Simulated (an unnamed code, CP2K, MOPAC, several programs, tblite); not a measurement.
Energy against volume for TlCaBr3 in the cubic perovskite structure, at fixed shape and fractional coordinates, computed by several methods (PBE and r2SCAN, where shown, with plane waves in the unnamed code); the cell shown is that of r2SCAN. It is cubic, Pm-3m (No. 221); a = 5.631 Å in the conventional setting, 35.71 Å³ an atom. Tl is surrounded by 12 Br at 3.98 Å; Ca is surrounded by 6 Br at 2.82 Å; Br is surrounded by 2 Ca at 2.82 Å and 4 Tl at 3.98 Å. All values are calculated for a non-magnetic cell, which may be hypothetical. Energies count from each curve's lowest point; fits are third-order Birch-Murnaghan.

```cif
data_structure
_symmetry_space_group_name_H-M 'Pm-3m'
_symmetry_Int_Tables_number 221
_cell_length_a 5.6310
_cell_length_b 5.6310
_cell_length_c 5.6310
_cell_angle_alpha 90.000
_cell_angle_beta 90.000
_cell_angle_gamma 90.000
_cell_volume 178.55
loop_
_atom_site_label
_atom_site_type_symbol
_atom_site_symmetry_multiplicity
_atom_site_Wyckoff_symbol
_atom_site_fract_x
_atom_site_fract_y
_atom_site_fract_z
_atom_site_occupancy
Tl1 Tl 1 a 0.00000 0.00000 0.00000 1
Ca1 Ca 1 b 0.50000 0.50000 0.50000 1
Br1 Br 3 c 0.50000 0.50000 0.00000 1
```

Task: r2SCAN, on the shape of its own relaxed cell, gives
```
V (Å³/atom)  E (meV/atom)
     33.568         10.93
     34.639          2.63
     35.711          0.00
     36.782          2.15
     37.853          8.33
```
What equilibrium volume and bulk modulus follow?

Result: V₀ = 35.74 Å³ an atom and B₀ = 24 GPa.

PM7 (MOPAC), on the shape of the cell shown, as a cluster of 40 atoms at the zone centre:
```
V (Å³/atom)  E (meV/atom)
     31.425         55.99
     33.568          7.71
     35.711          0.00
     37.853         14.46
     39.996         57.52
```
The points scatter about a smooth fit, so no fit is quoted.

GFN2-xTB (tblite), on the shape of the cell shown, as a cluster of 40 atoms at the zone centre:

| V (Å³/atom) | E (meV/atom) |
| --- | --- |
| 31.425 | 0.00 |
| 33.568 | 41.31 |
| 35.711 | 96.01 |
| 37.853 | 156.15 |
| 39.996 | 218.68 |

The lowest point is an end point, so the minimum isn't bracketed.

light PBE (260 eV, its own mesh), on the shape of the cell shown:
```tsv
V (Å³/atom)	E (meV/atom)
32.854	45.72
34.282	14.06
35.711	6.71
37.139	4.74
38.568	0.00
39.996	11.39
```
The points scatter about a smooth fit, as a low cutoff and a light mesh can make them, so no fit is quoted.

Task: PBE/DZVP (CP2K), on the shape of the cell shown, gives
```csv
V (Å³/atom),E (meV/atom)
31.425,77.37
33.568,26.24
35.711,3.06
37.853,0.00
39.996,11.48
```
What equilibrium volume and bulk modulus follow?

Result: V₀ = 37.15 Å³ an atom and B₀ = 21 GPa.

Wall-clock times, where recorded: PBE single point in the unnamed code (6 runs, 5 atoms), 0.53 to 0.75 s each on 2 threads; r2SCAN single point in the unnamed code (5 runs, 5 atoms), 4.3 to 4.5 s each on 2 threads. They ran on Arm Neoverse V2. The hosts were shared, so the times are rough. The unnamed code was a development build.
